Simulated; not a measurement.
# ZnInO: what a guessed cell relaxes into, part 2 of 2

Where does this trial cell of ZnInO go when cell and atoms are let free?

DFT PBE, scalar-relativistic, plane waves, PAW. The steps go on from the part before.

## (5) Spin check on a coarse mesh

input.yaml reads:

```yaml
crystal:
  lattice:
    - [4.3839091824, 0.0, 0.0]
    - [-2.1919545912, 3.7965767198, 0.0]
    - [0.0, 0.0, 3.2022285832]
  atoms:
    - { symbol: Zn, position: [0.3333333333, 0.6666666667, 0.5] }
    - { symbol: In, position: [0.6666666667, 0.3333333333, 0.5] }
    - { symbol: O, position: [0.0, 0.0, 0.0], spin: 1.0 }
basis:
  ecutwfc: 420
kpoints:
  mp_grid: { grid: [6, 6, 6] }
hamiltonian:
  xc: pbe
scf:
  occupations: { method: gaussian, width: 0.1 }
  lower_state_search: "off"
output:
  forces: true
  stress: true
  eigenvalues: true
  populations: true
magnetization:
  spin_polarized: true
```

The run is started by

```
> dft run input.yaml --threads 1 --pin off --max-ram 2560MiB --backend cpu --events-out ev --progress --plain --runs-dir out
```

Standard output (excerpt; [...] marks lines left out):

```text
[...]
SCF converged after 16 iterations
Magnetization: 0.4651 μB (15.7325 up, 15.2675 down)
Absolute magnetization: 0.5223 μB (∫|ρ↑−ρ↓|, with the PAW one-centre terms)
Spin contamination: 0.0136 ħ² per cell (⟨S²⟩ above its minimum at these occupations)
Per-site moments (μB) at R_I (Å): [(0.026796711591248315, 1.044058597950812), (0.012442405656782762, 1.044058597950812), (0.43983822720888704, 1.2354211018940073)]
Free energy (F): -9480.764300 eV
[...]
E sigma→0 (E₀):  -9480.762458 eV
Entropy (-TS):   -0.003684 eV (-1.228 meV/atom)
Fermi energy:    7.858071 eV
[...]
--- Forces (eV/Å), atoms counted from 1 ---
  atom   1  Zn    -0.00000000     0.00000000     0.00000000
  atom   2  In     0.00000000    -0.00000000     0.00000000
  atom   3  O     -0.00000000     0.00000000     0.00000000
[...]
--- Stress (GPa, compression-positive) ---
        0.252746       0.000000      -0.000000
        0.000000       0.252746       0.000000
       -0.000000      -0.000000       0.385467
  P = ⅓ Tr σ = 0.2970 GPa (2.970 kbar)
--- Band table (eV; the first three rows and the last of 56) ---
  k-point 0 ↑: bands = ["-8.6035", "-6.7681", "-6.5508", "-6.5508", "-6.3736", "-6.3736", "0.4129", "0.6655", "0.6655", "0.9899", "0.9899", "1.0177", "5.7456", "5.7456", "7.0660", "9.7550", "9.7550", "10.5216", "15.2431", "16.2488"]
[...]
--- Löwdin populations: 3 sites ---
  site symbol       q [e]    m [muB]
     0     Zn     10.9210     0.0472
     1     In     13.2056    -0.0232
     2      O      6.6919     0.4539
  spilling = 0.005856 (of n_electrons = 31.000000)
```

Run time: 22 s. Hardware: 1 thread of Intel Xeon at 2.50GHz (Skylake/Cascade Lake), shared host; peak memory 0.4 GiB.

Per atom:

| atom | moment in the atom's sphere (μB) | Löwdin electrons |
| --- | --- | --- |
| Zn1 | 0.03 | 10.92 |
| In2 | 0.01 | 13.21 |
| O3 | 0.44 | 6.69 |

The Löwdin counts miss 0.18 of the 31 electrons, which the atomic orbitals do not span, so they are no charges.

The same cell is solved with trial moments on O. The largest site moment that stays is 0.44 μB and the cell's total 0.47 μB. The workflow keeps spin only above 0.25 μB on a site, so spin is kept from here on.

## (6) Relaxation on the finer mesh

The end of the coarse run is made exact in the group found at a tolerance of 0.06 Å and reduced to its primitive cell.

input.yaml reads:

```yaml
crystal:
  lattice:
    - [4.3839091824, 0.0, 0.0]
    - [-2.1919545912, 3.7965767198, 0.0]
    - [0.0, 0.0, 3.2022285832]
  atoms:
    - { symbol: Zn, position: [0.3333333333, 0.6666666667, 0.5] }
    - { symbol: In, position: [0.6666666667, 0.3333333333, 0.5] }
    - { symbol: O, position: [0.0, 0.0, 0.0], spin: 0.48 }
basis:
  ecutwfc: 420
kpoints:
  mp_grid: { grid: [12, 12, 14] }
hamiltonian:
  xc: pbe
scf:
  occupations: { method: gaussian, width: 0.1 }
output:
  forces: true
  stress: true
  eigenvalues: true
  populations: true
  write_density: true
  write_potential: true
  elf: true
  volumetric_format: npy
magnetization:
  spin_polarized: true
relax:
  adjacent_minimum: "off"
  f_tol: 0.01
  max_steps: 80
  cell: { stress_tol: 0.05 }
```

The run is started by

```
> dft run input.yaml --threads 1 --pin off --max-ram 2560MiB --backend cpu --events-out ev --progress --plain --runs-dir out
```

Standard output (excerpt; [...] marks lines left out):

```text
Warning: RAYON_NUM_THREADS=1 ignored (pool sized by the plan → 1); use --threads N
[...]
[... 5 set-up lines as earlier in the session ...]
[...]
Crystal: 3 atoms, lattice volume = 53.297 Å³
Basis set: ecut = 420 eV, 1025 PW (Γ), exchange–correlation on 60×60×48 points (8 copies of the dense FFT grid, shifted against one another)
Bands: 20, of which v1, the nominal top of the filled ones, is band 16 counted from 1 (15 counted from 0)
[... 1 set-up line as earlier in the session ...]
Space group: P-6m2 (ITA 187), of the structure as read, at distance tolerance 3.8e-5 Å
[...]
--- Relaxed structure (3 steps of the walk, 3 accepted, 1 SCFs on fresh bases) ---
  F+E_penalty+E_count = -9480.74361837 eV   max|allowed force component| = 7.425e-16 eV/Å   (the final SCF, on the basis selected at the relaxed cell)
  cell:  # Å, volume = 53.8243 Å³
    - [4.396227865144865, 1.3676485243494802e-18, -1.4956917184197099e-34]
    - [-2.1981139325724324, 3.807245012040482, -5.474611651716152e-35]
    - [-1.0925287393348129e-34, -1.0925287393348129e-34, 3.215788948333541]
  atoms:
    - { symbol: Zn, position: [0.3333333333333333, 0.6666666666666666, 0.5] }
    - { symbol: In, position: [0.6666666666666666, 0.3333333333333333, 0.5] }
    - { symbol: O, position: [1.131337145985807e-34, 3.0436839603409425e-34, -2.0590230357872116e-84] }
--- Löwdin populations: 3 sites ---
  site symbol       q [e]    m [muB]
     0     Zn     10.9258     0.0644
     1     In     13.2061    -0.0077
     2      O      6.6875     0.4660
  spilling = 0.005823 (of n_electrons = 31.000000)
```

Wall time 7.8 min (1 thread of Intel Xeon at 2.50GHz (Skylake/Cascade Lake), shared host); peak memory 0.65 GiB.

The steps of the relaxation:

```csv
step,E - E(step 1) (eV/cell),largest force component (eV/Å),pressure (GPa),volume (Å³)
1,0.0000,0.0000,0.56,53.30
2,0.0004,0.0000,-0.09,53.96
3,0.0001,0.0000,0.00,53.82
4,-0.0009,0.0000,0.03,53.82
```

Step 1 is the start. Step 4 repeats the geometry before it on a plane-wave basis chosen anew for that cell, so its energy need not be comparable with the rows above.

|  | before | after | change |
| --- | --- | --- | --- |
| a (Å) | 4.384 | 4.396 | +0.3 % |
| b (Å) | 4.384 | 4.396 | +0.3 % |
| c (Å) | 3.202 | 3.216 | +0.4 % |
| volume (Å³/atom) | 17.77 | 17.94 | +1.0 % |
| shortest distance (Å) | 2.531 | 2.538 | +0.3 % |
| space group (0.01 Å) | P-6m2 | P-6m2 | same |

Forces and stress were held to the start's 12 operations: a distortion of lower symmetry was not tested.

Site by site:

| atom | moment in the atom's sphere (μB) | Löwdin electrons |
| --- | --- | --- |
| Zn1 | 0.04 | 10.93 |
| In2 | 0.02 | 13.21 |
| O3 | 0.45 | 6.69 |

The Löwdin counts miss 0.18 of the 31 electrons, which the atomic orbitals do not span, so they are no charges.

Density in a lattice plane of the grid's cell (edges 4.40 and 4.40 Å, at 0.500 of the third edge), which holds Zn and In.

Ten even steps from '0' (0.05 e/Å³) to '9' (32.92 e/Å³):
```
000000000000000000000000
000000000000000000000000
000000000000000000000000
000000000110000000000000
000000013431000000000000
000000258841000000000000
000001489620000000000000
000001354200000000000000
000000111000000000000000
000000000000000000000000
000000000000000011110000
000000000000001122210000
000000000000011233210000
000000000000012332100000
000000000000012221000000
000000000000011110000000
000000000000000000000000
000000000000000000000000
000000000000000000000000
000000000000000000000000
```
Columns run along the first of these edges and rows up along the second, over one cell in 24 and 20 even steps from the bottom left corner. Atoms in the plane (fractional): Zn at (0.33, 0.67), In at (0.67, 0.33).

ELF in the same plane.

Values, 12 rows by 12 columns:
```
0.03 0.04 0.10 0.21 0.25 0.27 0.27 0.25 0.21 0.10 0.04 0.03
0.05 0.10 0.17 0.20 0.16 0.12 0.17 0.21 0.18 0.10 0.05 0.05
0.14 0.21 0.20 0.11 0.01 0.01 0.11 0.21 0.21 0.15 0.11 0.11
0.29 0.25 0.16 0.01 0.00 0.01 0.17 0.26 0.28 0.22 0.20 0.22
0.33 0.27 0.12 0.01 0.01 0.12 0.27 0.32 0.26 0.26 0.26 0.25
0.32 0.27 0.17 0.11 0.17 0.27 0.32 0.28 0.25 0.18 0.25 0.28
0.33 0.25 0.21 0.21 0.26 0.32 0.28 0.17 0.03 0.02 0.18 0.28
0.29 0.21 0.18 0.21 0.28 0.26 0.25 0.03 0.00 0.03 0.23 0.25
0.14 0.10 0.10 0.15 0.22 0.26 0.18 0.02 0.03 0.17 0.26 0.21
0.05 0.04 0.05 0.11 0.20 0.26 0.25 0.18 0.23 0.26 0.19 0.11
0.03 0.03 0.05 0.11 0.22 0.25 0.28 0.28 0.25 0.21 0.11 0.05
0.03 0.03 0.05 0.14 0.29 0.33 0.32 0.33 0.29 0.14 0.05 0.03
```
Columns run along the first of these edges and rows up along the second, over one cell in 12 and 12 even steps from the bottom left corner. Atoms in the plane (fractional): Zn at (0.33, 0.67), In at (0.67, 0.33).

Both are smooth fields of the valence electrons: close to the nuclei they are not physical.

Spin density (up less down) in a lattice plane of the grid's cell (edges 4.40 and 4.40 Å, at 0.500 of the third edge), which holds Zn and In.

Values in e/Å³, 12 rows by 12 columns:
```
 0.00  0.00  0.00  0.00  0.01  0.01  0.01  0.01  0.00  0.00  0.00  0.00
 0.00  0.00  0.00  0.01  0.01  0.01  0.01  0.01  0.00  0.00  0.00  0.00
 0.00  0.00  0.01  0.01  0.00  0.00  0.01  0.01  0.00  0.00  0.00  0.00
 0.00  0.01  0.01  0.00 -0.01  0.00  0.01  0.01  0.00  0.00  0.00  0.00
 0.01  0.01  0.01  0.00  0.00  0.01  0.01  0.01  0.00  0.00  0.00  0.00
 0.01  0.01  0.01  0.01  0.01  0.01  0.01  0.01  0.01  0.01  0.01  0.01
 0.01  0.01  0.01  0.01  0.01  0.01  0.01  0.00  0.00  0.00  0.00  0.01
 0.00  0.00  0.00  0.00  0.00  0.00  0.01  0.00 -0.01  0.00  0.01  0.00
 0.00  0.00  0.00  0.00  0.00  0.00  0.01  0.00  0.00  0.00  0.00  0.00
 0.00  0.00  0.00  0.00  0.00  0.00  0.01  0.00  0.01  0.00  0.00  0.00
 0.00  0.00  0.00  0.00  0.00  0.00  0.01  0.01  0.00  0.00  0.00  0.00
 0.00  0.00  0.00  0.00  0.00  0.01  0.01  0.01  0.00  0.00  0.00  0.00
```
Columns run along the first of these edges and rows up along the second, over one cell in 12 and 12 even steps from the bottom left corner. Atoms in the plane (fractional): Zn at (0.33, 0.67), In at (0.67, 0.33).

The highest ELF values outside the cores: 0.86 in the shell around O, 0.6 Å from O.

## (7) Changing settings: occupations.method methfessel_paxton, occupations.width 0.001, eigensolver.kind davidson, accuracy high, ecutwfc left out

input.yaml reads:

```yaml
crystal:
  lattice:
    - [4.3962278651, 0.0, 0.0]
    - [-2.1981139326, 3.807245012, 0.0]
    - [0.0, 0.0, 3.2157889483]
  atoms:
    - { symbol: Zn, position: [0.3333333333, 0.6666666667, 0.5] }
    - { symbol: In, position: [0.6666666667, 0.3333333333, 0.5] }
    - { symbol: O, position: [0.0, 0.0, 0.0], spin: 0.48 }
kpoints:
  mp_grid: { grid: [12, 12, 14] }
hamiltonian:
  xc: pbe
scf:
  occupations: { method: methfessel_paxton, width: 0.001 }
  eigensolver: { kind: davidson }
output:
  forces: true
  eigenvalues: true
  stress: true
magnetization:
  spin_polarized: true
accuracy: high
```

The run is started by

```
> dft run input.yaml --threads 1 --pin off --max-ram 2560MiB --backend cpu --events-out ev --progress --plain --runs-dir out
```

Standard output (excerpt; [...] marks lines left out):

```text
Warning: RAYON_NUM_THREADS=1 ignored (pool sized by the plan → 1); use --threads N
[...]
[... 5 set-up lines as earlier in the session ...]
[...]
Crystal: 3 atoms, lattice volume = 53.824 Å³
Basis set: ecut = 420 eV, 1049 PW (Γ), exchange–correlation on 72×72×50 points (8 copies of the dense FFT grid, shifted against one another)
Bands: 20, of which v1, the nominal top of the filled ones, is band 16 counted from 1 (15 counted from 0)
[... 2 set-up lines as earlier in the session ...]
[...]
Per-site moments (μB) at R_I (Å): [(0.04445561025842602, 1.046992378300224), (0.020812733747729767, 1.046992378300224), (0.4550197230796176, 1.2393958955854734)]
Free energy (F): -9480.740527 eV
[...]
E sigma→0 (E₀):  -9480.740527 eV
Entropy (-TS):   0.000000 eV (0.000 meV/atom)
Fermi energy:    7.781879 eV
[...]
--- Forces (eV/Å), atoms counted from 1 ---
  atom   1  Zn    -0.00000000    -0.00000000     0.00000000
  atom   2  In     0.00000000     0.00000000     0.00000000
  atom   3  O     -0.00000000    -0.00000000     0.00000000
[...]
--- Stress (GPa, compression-positive) ---
       -0.010036       0.000000       0.000000
        0.000000      -0.010036       0.000000
        0.000000       0.000000       0.071025
  P = ⅓ Tr σ = 0.0170 GPa (0.170 kbar)
--- Band table (eV; the first three rows and the last of 304) ---
  k-point 0 ↑: bands = ["-8.7113", "-6.8756", "-6.6616", "-6.6616", "-6.4917", "-6.4917", "0.3085", "0.5632", "0.5632", "0.8800", "0.8800", "0.9143", "5.6459", "5.6459", "6.9082", "9.6208", "9.6208", "10.3497", "15.0275", "16.0619"]
[...]
```

It took 2.5 min on 1 thread of Intel Xeon at 2.50GHz (Skylake/Cascade Lake), shared host; peak memory 0.5 GiB.

| run | ending | energy change | pressure (GPa) | gap (eV) | abs. moment (μB) | force (eV/Å) | cycles | time |
| --- | --- | --- | --- | --- | --- | --- | --- | --- |
| step 6 | converged | 0 | 0.0 | 0.00 | 0.56 | 0.00 | - | 7.8 min |
| variant | converged | -0.1 meV/atom (σ→0) | 0.0 | 0.00 | 0.57 | 0.00 | 18 | 2.5 min |

Changing the smearing, solver and accuracy level leaves the energy as it was (-0.1 meV/atom).

## (8) Results

What follows sums up all 2 parts. Changes of volume or cell count from the first structure of part 1.

| quantity | value |
| --- | --- |
| symmetry at the end (tolerance 0.05 Å) | space group P-6m2 (No. 187) |
| conventional cell | a = 4.396 Å, b = 4.396 Å, c = 3.216 Å, α = 90.00°, β = 90.00°, γ = 120.00° |
| volume | 17.94 Å³/atom |
| energy over the elements (uncorrected; H, N, O, F and Cl as molecules) | +0.37 eV/atom |
| gap on the mesh | none (metal) |
| total moment | 0.51 μB/cell |

What this shows: The space group P-6m2 (No. 187) is kept, and the volume per atom grows by 19.3 % from the first guess. The formation energy is positive, so the separate elements lie lower. No finished test with a distortion of lower symmetry is shown, so the end may be a saddle point. Other magnetic orders were not searched.
